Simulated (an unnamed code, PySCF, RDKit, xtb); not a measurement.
# Solving C2H7LiO2Sn, step by step

Only the formula C2H7LiO2Sn is given. Aim: find the structure of lowest free energy at 298.15 K, then its properties.

The funnel: GFN2-xTB relaxations, single points with a density functional, relaxations at PBE0-D3(BJ)/def2-SVP, harmonic vibrations, and a last energy at a higher level. All values are calculated.

3 further runs of the same task are left out: 3 set aside as unsound or not needed.

### 1 Possible bonding patterns

A program enumerates the bonding patterns with one Lewis structure each (two rings at most, one unusual centre or charged pair), with their diastereomers. O–O, O–halogen and N–halogen bonds and N–N–N chains are not drawn. That gives 84 candidates.

c007 [Li][Sn@H]([CH3])[O]CO; c032 [Li][C@](C)(O)[O][SnH3]; c045 [Li][CH2][SnH2][CH](O)O; c084 [Li][CH2][O][SnH2][CH2]O; c104 [Li][C@H](O)[Sn@H]([CH3])[OH]; c105 [Li][SnH2][C@H](O)CO; c107 [Li][O][C@H](C)[SnH2][OH]; c121 [Li][C@H](CO)[O][SnH3]; c126 [Li][O]CO[CH2][SnH3]; c131 [Li][O][C@](C)(O)[SnH3]; c136 [Li][CH2][CH2][SnH]([OH])[OH]; c140 [Li][CH2]O[C@H](O)[SnH3]; c150 [Li][Sn@]([CH3])([OH])[CH2]O; c153 [Li][Sn]([OH])([OH])[CH2]C; c156 [Li][C](O)(O)[CH2][SnH3]; c165 [Li][C@H](O)O[CH2][SnH3]; c168 [Li][Sn@]([CH3])([OH])[O]C; c175 [Li][Sn@H]([CH3])[CH](O)O; c177 [Li][O]C[C@H](O)[SnH3]; c222 [Li][SnH2][O]COC; c239 [Li][O][CH2][SnH2][O]C; c240 [Li][C@](C)(O)[SnH2][OH]; c241 [Li][O][Sn]([CH3])([CH3])[OH]; c264 [Li][CH2]OC[O][SnH3]; c274 [Li][C@H](C)[O][SnH2][OH]; c304 [Li][C@H]([SnH3])C(O)O; c308 [Li][O][SnH2][CH2]CO; c351 [Li][C@H](O)[C@H](O)[SnH3]; c353 [Li][O][SnH2][CH2]OC; c367 [Li][SnH2][C@H](O)OC; c369 [Li][O]C[O][SnH2][CH3]; c375 [Li][O][C@H](C)[O][SnH3]; c378 [Li][O][C@H]([SnH3])OC; c401 [Li][C@H](O)[SnH2][CH2]O; c417 [Li][O][CH2][SnH2][CH2]O; c418 [Li][Sn@H]([OH])[C@H](C)O; c422 [Li][Sn@H]([OH])[CH2]OC; c427 [Li][C@@H](O)[C@H](O)[SnH3]; c435 [Li][CH2][O][Sn@H]([CH3])[OH]; c441 [Li][C@H](OC)[O][SnH3]; and 44 more.

Candidates are built by distance geometry, with a force field where one applies, in up to four conformers (letters a to d). 1 start with atoms placed at random is added, to find patterns that the rules miss.

### 2 Cheap relaxation of all starts

All 166 starts are relaxed the same way. One of them, c458b (enumerated, embedded by distance geometry and UFF), in full:

start.xyz

```xyz
13
c458b
C      1.595176     2.082728     0.665317
C     -0.115363    -1.001297    -1.246616
Li     1.500282     3.322985    -3.091048
O      1.134850     1.185153     1.614353
O      0.938702    -0.243707    -1.759521
Sn     0.561801     1.690953    -1.198697
H     -1.147766     1.900438    -0.942653
H      2.672070     2.020139     0.529825
H      1.340144     3.057757     0.946332
H      1.457170     0.312626     1.394986
H      0.028853    -2.074023    -1.544217
H     -1.099036    -0.694990    -1.783584
H     -0.186900    -0.970968    -0.183080
```

Run with:

```
xtb start.xyz --gfn 2 --opt
```

Standard output, cut to the lines that bear on the results:

```text
* xtb version 6.7.1
[...]
          :  # basis functions                  37          :
[...]
          :  # electrons                        32          :
[...]
          :  Hamiltonian                  GFN2-xTB          :
[...]
          :  net charge                          0          :
          :  unpaired electrons                  0          :
[...]
   *** convergence criteria satisfied after 16 iterations ***
[...]
   *** GEOMETRY OPTIMIZATION CONVERGED AFTER 85 ITERATIONS ***
[...]
   *** convergence criteria satisfied after 3 iterations ***
[...]
         ::                     SUMMARY                     ::
         :::::::::::::::::::::::::::::::::::::::::::::::::::::
         :: total energy             -18.413690219621 Eh    ::
         :: gradient norm              0.000776980303 Eh/a0 ::
         :: HOMO-LUMO gap              3.743438073100 eV    ::
         ::.................................................::
         :: SCC energy               -18.539103404813 Eh    ::
         :: -> isotropic ES            0.088179293941 Eh    ::
         :: -> anisotropic ES          0.003004524224 Eh    ::
         :: -> anisotropic XC          0.000932200378 Eh    ::
         :: -> dispersion             -0.008811506286 Eh    ::
         :: repulsion energy           0.125413185192 Eh    ::
         :: add. restraining           0.000000000000 Eh    ::
         :: total charge               0.000000000000 e     ::
         :::::::::::::::::::::::::::::::::::::::::::::::::::::
[...]
        16        2.0000           -0.3474715              -9.4552 (HOMO)
        17                         -0.2099027              -5.7117 (LUMO)
[...]
          | TOTAL ENERGY              -18.413690219621 Eh   |
          | GRADIENT NORM               0.000776980303 Eh/α |
          | HOMO-LUMO GAP               3.743438073100 eV   |
           -------------------------------------------------
[...]
```

### 3 What the search left

166 of the 166 relaxations converged; 9 ended on a minimum already found. 157 distinct structures remain, the lowest 22 here:

```
label  start                         SMILES after     spin  energy (kcal/mol)           note
c466a  drawn       [CH3][CH2][O]1[Li][OH][SnH]1 ‡  singlet                0.0  bonds changed
c466b  drawn  [OH][Sn][O]1[CH2][CH2]2[H][LiH]21 ‡  singlet                0.1  bonds changed
c274b  drawn  [OH][Sn][O]1[CH2][CH2]2[H][LiH]21 ‡  singlet                0.9  bonds changed
c274a  drawn       [LiH][O]([CH2][CH3])[Sn][OH] ‡  singlet                1.8  bonds changed
c153a  drawn       [CH3][CH2][Sn]1[OH][Li][OH]1 ‡  singlet               10.8  bonds changed
c585a  drawn      [CH3][O]1[Li][O]([CH3])[SnH]1 ‡  singlet               14.2  bonds changed
c846a  drawn      [CH3][O]1[Li][O]([CH3])[SnH]1 ‡  singlet               14.4  bonds changed
c168b  drawn        [CH3][O]1[Li][OH][Sn]1[CH3] ‡  singlet               16.2  bonds changed
c714a  drawn     [CH3][CH]12[OH][Li]1[O]2[SnH2] ‡  singlet               20.6  bonds changed
c891b  drawn    [SnH][O][CH]1[H][LiH][OH][CH2]1 ‡  singlet               20.8  bonds changed
c032b  drawn   [CH3][C]1([O])[OH][LiH]1[H][SnH] ‡  singlet               21.8      H-bridged
c222b  drawn       [LiH][O]([SnH])[CH2][O][CH3] ‡  singlet               24.9  bonds changed
c121b  drawn      [SnH][O][CH2]1[LiH][OH][CH2]1 ‡  singlet               24.9  bonds changed
c136b  drawn       [CH2][CH2].[LiH][OH][Sn][OH] ‡  singlet               26.8     fell apart
c153b  drawn     [CH3][CH]1[H][Li][OH][Sn]1[OH] ‡  singlet               27.3  bonds changed
c131a  drawn     [CH3][C]([OH])[O][Li][H][SnH2] ‡  singlet               27.6  bonds changed
c947b  drawn       [CH3][CH]1[OH][Li][OH][SnH]1 ‡  singlet               27.9  bonds changed
c947a  drawn       [CH3][CH]1[OH][Li][OH][SnH]1 ‡  singlet               28.1  bonds changed
c136a  drawn     [CH2][CH2].[Li]1[OH][SnH][OH]1 ‡  singlet               28.5     fell apart
c418b  drawn       [CH3][CH]1[OH][Li][OH][SnH]1 ‡  singlet               28.9  bonds changed
c787a  drawn      [Li]1[OH][CH2][CH2][SnH][OH]1 ‡  singlet               29.3  bonds changed
c418a  drawn       [CH3][CH]1[OH][Li][OH][SnH]1 ‡  singlet               30.1  bonds changed
```

‡ marks the bonded skeleton alone, with all bonds drawn single: no Lewis structure was assigned that passes a check against the bond lengths.

### 4 Screening with a density functional

A choice of the minima (the low ones first, few conformers of a pattern, up to a cap) and the lowest that fell apart get a single point at r2SCAN-D4/def2-SVP on the tight-binding geometry, and one at HF/STO-3G for comparison. The lowest singlets are also tried as triplets at the same geometry (label ending in t). The first, c466a:

input.yaml

```yaml
crystal:
  periodic: [false, false, false]
  atoms:
    - {symbol: C, position_ang: [0.606869, 2.197838, 0.651858]}
    - {symbol: C, position_ang: [-0.249682, 2.165696, 1.908978]}
    - {symbol: Li, position_ang: [-0.713888, -0.199210, -0.358718]}
    - {symbol: O, position_ang: [0.132371, -1.707588, -0.377943]}
    - {symbol: O, position_ang: [0.513626, 1.007030, -0.066064]}
    - {symbol: Sn, position_ang: [2.014154, -0.670461, 0.253684]}
    - {symbol: H, position_ang: [1.837143, -0.906252, 2.204768]}
    - {symbol: H, position_ang: [0.106329, -2.658231, -0.293984]}
    - {symbol: H, position_ang: [0.286163, 3.027619, 0.005907]}
    - {symbol: H, position_ang: [1.652302, 2.386223, 0.944442]}
    - {symbol: H, position_ang: [-1.290973, 1.999780, 1.632259]}
    - {symbol: H, position_ang: [-0.165905, 3.099956, 2.457507]}
    - {symbol: H, position_ang: [0.084447, 1.341392, 2.533392]}
basis:
  gaussian:
    orbitals: def2-SVP
hamiltonian:
  xc: r2scan
  dispersion: d4
scf:
  lower_state_search: "off"
```

Run with:

```
dft run input.yaml --threads 2 --pin off --max-ram 4350MiB --events-out events.jsonl --progress --plain --runs-dir runs
```

Standard output, cut to the lines that bear on the results:

```text
Warning: RAYON_NUM_THREADS=2 ignored (pool sized by the plan → 2); use --threads N
Functional definition: r2SCAN
  name "r2SCAN"
[...]
1435 factors; their error is unknown
[...]
mean field -12314.66453196 eV, -452.5555743703 hartree, gradient 9.0e-6 eV, S^2 0.000000; 0 other end points of the search recorded, 0 dependent functions left out
reference -12314.66455408 eV, -452.5555751829 hartree; 30, 30 occupied and 96, 96 virtual orbitals, 1435 factors
Total energy: -12314.73840586 eV, -452.5582891859 hartree
Checks for a lower state left out: stability, starts, cluster_reference, orbital_swaps, neighbouring_geometries, increment
```

It took 6.6 s on 2 threads of Intel Xeon at 2.50GHz (Skylake/Cascade Lake), shared host; peak memory 0.17 GiB.

Relative energies in kcal/mol, each column from its lowest structure that stays in one piece:

```
 label                               SMILES     spin  GFN2-xTB  HF/STO-3G  r2SCAN-D4/def2-SVP
 c153a       [CH3][CH2][Sn]1[OH][Li][OH]1 ‡  singlet      10.8        0.0                 0.0
 c168b        [CH3][O]1[Li][OH][Sn]1[CH3] ‡  singlet      16.2        0.5                10.8
 c466a       [CH3][CH2][O]1[Li][OH][SnH]1 ‡  singlet       0.0       23.8                15.2
 c585a      [CH3][O]1[Li][O]([CH3])[SnH]1 ‡  singlet      14.2       24.0                29.3
 c846a      [CH3][O]1[Li][O]([CH3])[SnH]1 ‡  singlet      14.4       23.9                29.5
 c714a     [CH3][CH]12[OH][Li]1[O]2[SnH2] ‡  singlet      20.6       65.7                49.5
c153at       [CH3][CH2][Sn]1[OH][Li][OH]1 ‡  triplet         –          –                66.9
 c274b  [OH][Sn][O]1[CH2][CH2]2[H][LiH]21 ‡  singlet       0.9       65.1                70.8
 c466b  [OH][Sn][O]1[CH2][CH2]2[H][LiH]21 ‡  singlet       0.1       65.4                71.4
 c121b      [SnH][O][CH2]1[LiH][OH][CH2]1 ‡  singlet      24.9       62.3                72.4
 c274a       [LiH][O]([CH2][CH3])[Sn][OH] ‡  singlet       1.8       75.4                75.4
c168bt        [CH3][O]1[Li][OH][Sn]1[CH3] ‡  triplet         –          –                77.0
c466at       [CH3][CH2][O]1[Li][OH][SnH]1 ‡  triplet         –          –                79.6
 c136b       [CH2][CH2].[LiH][OH][Sn][OH] ‡  singlet      26.8      125.4                95.2
 c222b       [LiH][O]([SnH])[CH2][O][CH3] ‡  singlet      24.9      112.2                97.5
 c032b   [CH3][C]1([O])[OH][LiH]1[H][SnH] ‡  singlet      21.8      130.0               105.4
 c891b    [SnH][O][CH]1[H][LiH][OH][CH2]1 ‡  singlet      20.8      101.1               110.5
```

‡ marks the bonded skeleton alone, with all bonds drawn single: no Lewis structure was assigned that passes a check against the bond lengths.

### 5 Third filter: density-functional geometries

3 candidates are relaxed at PBE0-D3(BJ)/def2-SVP (chosen among the lowest in one piece). The first, c153a:

input.yaml

```yaml
crystal:
  periodic: [false, false, false]
  atoms:
    - symbol: C
      position_ang: [0.642376, 1.236914, -0.760988]
    - symbol: C
      position_ang: [-0.057519, 2.567158, -0.517773]
    - symbol: Li
      position_ang: [-1.684008, 1.294860, 1.958754]
    - symbol: O
      position_ang: [-1.862090, -0.066337, 0.900755]
    - symbol: O
      position_ang: [-0.034218, 1.187082, 2.483286]
    - symbol: Sn
      position_ang: [0.354151, -0.331113, 0.893471]
    - symbol: H
      position_ang: [-2.357935, -0.615932, 0.299067]
    - symbol: H
      position_ang: [0.718769, 1.484430, 2.988281]
    - symbol: H
      position_ang: [1.712517, 1.428872, -0.916267]
    - symbol: H
      position_ang: [0.273323, 0.815351, -1.705452]
    - symbol: H
      position_ang: [0.062613, 3.251341, -1.359169]
    - symbol: H
      position_ang: [-1.126033, 2.406783, -0.360297]
    - symbol: H
      position_ang: [0.344508, 3.050804, 0.370014]
basis:
  gaussian:
    orbitals: def2-SVP
total_charge: 0
hamiltonian:
  xc: pbe0
  dispersion: d3bj
scf:
  lower_state_search: off
relax:
  f_tol: 0.003
```

Run with:

```
dft run input.yaml --threads 2 --pin off --max-ram 4350MiB --events-out events.jsonl --progress --plain --runs-dir runs
```

Standard output, cut to the lines that bear on the results:

```text
Warning: RAYON_NUM_THREADS=2 ignored (pool sized by the plan → 2); use --threads N
[...]
Functional definition: PBE0
  name "PBE0"
[...]
1504 factors; integrals over basis functions are off by at most 3.9e-4 eV
[...]
mean field -12309.27733438 eV, -452.3575985106 hartree, gradient 4.7e-6 eV, S^2 0.000000; 0 other end points of the search recorded, 0 dependent functions left out
[...]
Atom 9 at     0.417976     0.721709    -1.692339 Å, force     0.000170     0.000648     0.000096 eV/Å
Atom 10 at    -0.026324     3.224155    -1.378548 Å, force    -0.000219     0.000102     0.000270 eV/Å
Atom 11 at    -1.258977     2.253744    -0.549685 Å, force     0.000148    -0.000621    -0.000253 eV/Å
Atom 12 at     0.064996     2.994491     0.380614 Å, force     0.000288    -0.000122     0.000391 eV/Å
Dipole moment:    -0.491188     0.322023     0.339722 e Å
Checks for a lower state left out: stability, starts, cluster_reference, orbital_swaps, neighbouring_geometries, increment
```

Run time: 2.7 min. Hardware: 2 threads of Intel Xeon at 2.50GHz (Skylake/Cascade Lake), shared host; peak memory 0.33 GiB.

Energy change by step (eV): 0.0000, -0.0509, -0.1111, -0.1170, -0.1216, -0.1215, -0.1238, -0.1273, -0.1286, -0.1304, -0.1315, -0.1318, -0.1318, -0.1318, -0.1318.

After the run. Bond lengths: C1–C2 1.519 Å, Li3–O4 1.760 Å, Li3–O5 1.773 Å, C1–Sn6 2.233 Å, O4–Sn6 2.172 Å, O5–Sn6 2.163 Å, O4–H7 0.959 Å, O5–H8 0.959 Å, C1–H9 1.105 Å, C1–H10 1.106 Å, C2–H11 1.104 Å, C2–H12 1.104 Å, C2–H13 1.103 Å. Some angles: C2–C1–Sn6 114.6°, Li3–O4–Sn6 92.5°, O4–Li3–O5 98.3°, Li3–O5–Sn6 92.4°, C1–Sn6–O4 91.2°, C1–Sn6–O5 92.2°.

### 6 After refinement

```
label     spin  r2SCAN-D4/def2-SVP (kcal/mol)  PBE0-D3(BJ)/def2-SVP, relaxed (kcal/mol)     time
c153a  singlet                            0.0                                       0.0  2.7 min
c168b  singlet                           10.8                                       9.5  5.4 min
c466a  singlet                           15.2                                      11.1   10 min
```

c153a: Bond lengths: C1–C2 1.519 Å, Li3–O4 1.760 Å, Li3–O5 1.773 Å, C1–Sn6 2.233 Å, O4–Sn6 2.172 Å, O5–Sn6 2.163 Å, O4–H7 0.959 Å, O5–H8 0.959 Å, C1–H9 1.105 Å, C1–H10 1.106 Å, C2–H11 1.104 Å, C2–H12 1.104 Å, C2–H13 1.103 Å. Some angles: C2–C1–Sn6 114.6°, Li3–O4–Sn6 92.5°, O4–Li3–O5 98.3°, Li3–O5–Sn6 92.4°, C1–Sn6–O4 91.2°, C1–Sn6–O5 92.2°.

c168b: Bond lengths: Li3–O4 1.771 Å, C2–O5 1.386 Å, Li3–O5 1.760 Å, C1–Sn6 2.211 Å, O4–Sn6 2.161 Å, O5–Sn6 2.183 Å, C1–H7 1.102 Å, C1–H8 1.102 Å, C1–H9 1.103 Å, O4–H10 0.960 Å, C2–H11 1.109 Å, C2–H12 1.107 Å, C2–H13 1.110 Å. Some angles: Li3–O4–Sn6 92.4°, O4–Li3–O5 99.1°, C2–O5–Li3 146.8°, C2–O5–Sn6 120.0°, Li3–O5–Sn6 91.9°, C1–Sn6–O4 92.6°, C1–Sn6–O5 89.6°.

c466a: Bond lengths: C1–C2 1.519 Å, Li3–O4 1.771 Å, C1–O5 1.392 Å, Li3–O5 1.764 Å, O4–Sn6 2.158 Å, O5–Sn6 2.180 Å, Sn6–H7 1.797 Å, O4–H8 0.960 Å, C1–H9 1.108 Å, C1–H10 1.111 Å, C2–H11 1.101 Å, C2–H12 1.102 Å, C2–H13 1.102 Å. Some angles: C2–C1–O5 112.9°, Li3–O4–Sn6 92.3°, O4–Li3–O5 98.9°, C1–O5–Li3 147.0°, C1–O5–Sn6 121.2°, Li3–O5–Sn6 91.8°.

### 7 Harmonic analysis of the finalists

The lowest few in one piece go on as finalists. Harmonic vibrations at PBE0-D3(BJ)/def2-SVP test each finalist and give the zero-point energy and the thermal terms. The first, c153a:

input.yaml

```yaml
crystal:
  periodic: [false, false, false]
  atoms:
    - {symbol: C, position_ang: [0.645050, 1.224841, -0.734376]}
    - {symbol: C, position_ang: [-0.180545, 2.489091, -0.568883]}
    - {symbol: Li, position_ang: [-1.599007, 1.414336, 2.063862]}
    - {symbol: O, position_ang: [-1.774061, 0.082459, 0.926496]}
    - {symbol: O, position_ang: [0.135019, 1.245151, 2.393014]}
    - {symbol: Sn, position_ang: [0.365538, -0.287904, 0.884774]}
    - {symbol: H, position_ang: [-2.279149, -0.270651, 0.191293]}
    - {symbol: H, position_ang: [0.750980, 1.161921, 3.123892]}
    - {symbol: H, position_ang: [1.724957, 1.456870, -0.766432]}
    - {symbol: H, position_ang: [0.417976, 0.721709, -1.692339]}
    - {symbol: H, position_ang: [-0.026324, 3.224155, -1.378548]}
    - {symbol: H, position_ang: [-1.258977, 2.253744, -0.549685]}
    - {symbol: H, position_ang: [0.064996, 2.994491, 0.380614]}
basis:
  gaussian: {orbitals: def2-SVP}
hamiltonian: {xc: pbe0, dispersion: d3bj}
scf: {lower_state_search: off}
phonons: {}
```

Run with:

```
dft run input.yaml --threads 2 --pin off --max-ram 4350MiB --events-out events.jsonl --progress --plain --runs-dir runs
```

Standard output, cut to the lines that bear on the results:

```text
Warning: RAYON_NUM_THREADS=2 ignored (pool sized by the plan → 2); use --threads N
[... 2 set-up lines as earlier in the session ...]
[...]
1503 factors; integrals over basis functions are off by at most 4.0e-4 eV
[...]
mean field -12309.40394550 eV, -452.3622513836 hartree, gradient 3.4e-6 eV, S^2 0.000000; 0 other end points of the search recorded, 0 dependent functions left out
[...]
Atom 12 at     0.064996     2.994491     0.380614 Å, force     0.000250    -0.000076     0.000431 eV/Å
Dipole moment:    -0.491186     0.322024     0.339721 e Å
Vibrations: 74.44 80.44 128.59 177.79 198.19 219.87 232.00 272.66 316.63 398.75 434.69 452.43 608.54 639.05 676.26 738.69 765.38 915.07 942.65 1057.62 1183.43 1241.21 1368.02 1431.13 1463.87 1485.92 3019.86 3039.25 3091.29 3096.74 3118.31 3964.27 3966.19 cm⁻¹, zero-point energy 2.529230 eV
Checks for a lower state left out: stability, starts, cluster_reference, orbital_swaps, neighbouring_geometries, increment
```

Run time: 11 min. Hardware: 2 threads of Intel Xeon at 2.50GHz (Skylake/Cascade Lake), shared host; peak memory 0.34 GiB.

### 8 Zero-point energy and free-energy terms

At 298.15 K and 1 atm, ideal gas, rigid rotor and harmonic oscillator:

```
label                          SMILES     spin  point group  lowest mode (cm⁻¹)  zero-point (kcal/mol)  G − E (kcal/mol)
c153a  [CH3][CH2][Sn]1[OH][Li][OH]1 ‡  singlet           C1                  74                   58.3              35.9
c168b   [CH3][O]1[Li][OH][Sn]1[CH3] ‡  singlet           C1                  51                   57.8              34.5
c466a  [CH3][CH2][O]1[Li][OH][SnH]1 ‡  singlet           C1                  24                   57.6              34.6
```

Chiral structures get −RT ln 2 for their mirror image.

‡ marks the bonded skeleton alone, with all bonds drawn single: no Lewis structure was assigned that passes a check against the bond lengths.

### 9 The final energy

Single points at CCSD(T)/def2-SVP + MP2/def2-TZVPP - MP2/def2-SVP on the refined geometries decide the order.

c153a, CCSD(T)/def2-SVP:

input.yaml, as its differences from that of step 7:

```diff
@@ -17,5 +17,9 @@
 basis:
-  gaussian: {orbitals: def2-SVP}
-hamiltonian: {xc: pbe0, dispersion: d3bj}
-scf: {lower_state_search: off}
-phonons: {}
+  gaussian:
+    orbitals: def2-SVP
+magnetization:
+  spin_polarized: false
+  initial_magnetization: 0
+correlation:
+  method: ccsd_t
+  frozen_orbitals: {C: 1, O: 1, H: 0, Li: 0, Sn: 4}
```

Run with:

```
dft run input.yaml --threads 2 --pin off --max-ram 4350MiB --events-out events.jsonl --progress --plain --runs-dir runs
```

Standard output, cut to the lines that bear on the results:

```text
Warning: RAYON_NUM_THREADS=2 ignored (pool sized by the plan → 2); use --threads N
Functional definition: HF
  name "HF"
[...]
1389 factors; integrals over basis functions are off by at most 1.2e-3 eV
[...]
mean field -12252.40300240 eV, -450.2675053613 hartree, gradient 2.7e-6 eV, S^2 0.000000; 0 other end points of the search recorded, 0 dependent functions left out
8 core orbitals not correlated: weight in the atoms' cores, before any rotation towards them, 1.000 or more for the frozen orbitals, at most 0.000 for the correlated occupied ones
reference -12252.40300240 eV, -450.2675053613 hartree; 22, 22 occupied and 96, 96 virtual orbitals, 1389 factors
second order -21.54501622 eV of doubles, -0.00000000 eV of singles
cycle   1  -22.10848732 eV  change   -5.6e-1 eV  update   1.2e-1
[...]
cycle   9  -22.81620480 eV  change   -1.7e-5 eV  update   4.4e-5
perturbative correction -0.60385453 eV, -0.0221912446 hartree
Total energy: -12275.82306174 eV, -451.1281766671 hartree
```

Wall time 59 s (2 threads of Intel Xeon at 2.50GHz (Skylake/Cascade Lake), shared host); peak memory 0.97 GiB.

(Continued in part 2 of 2.)
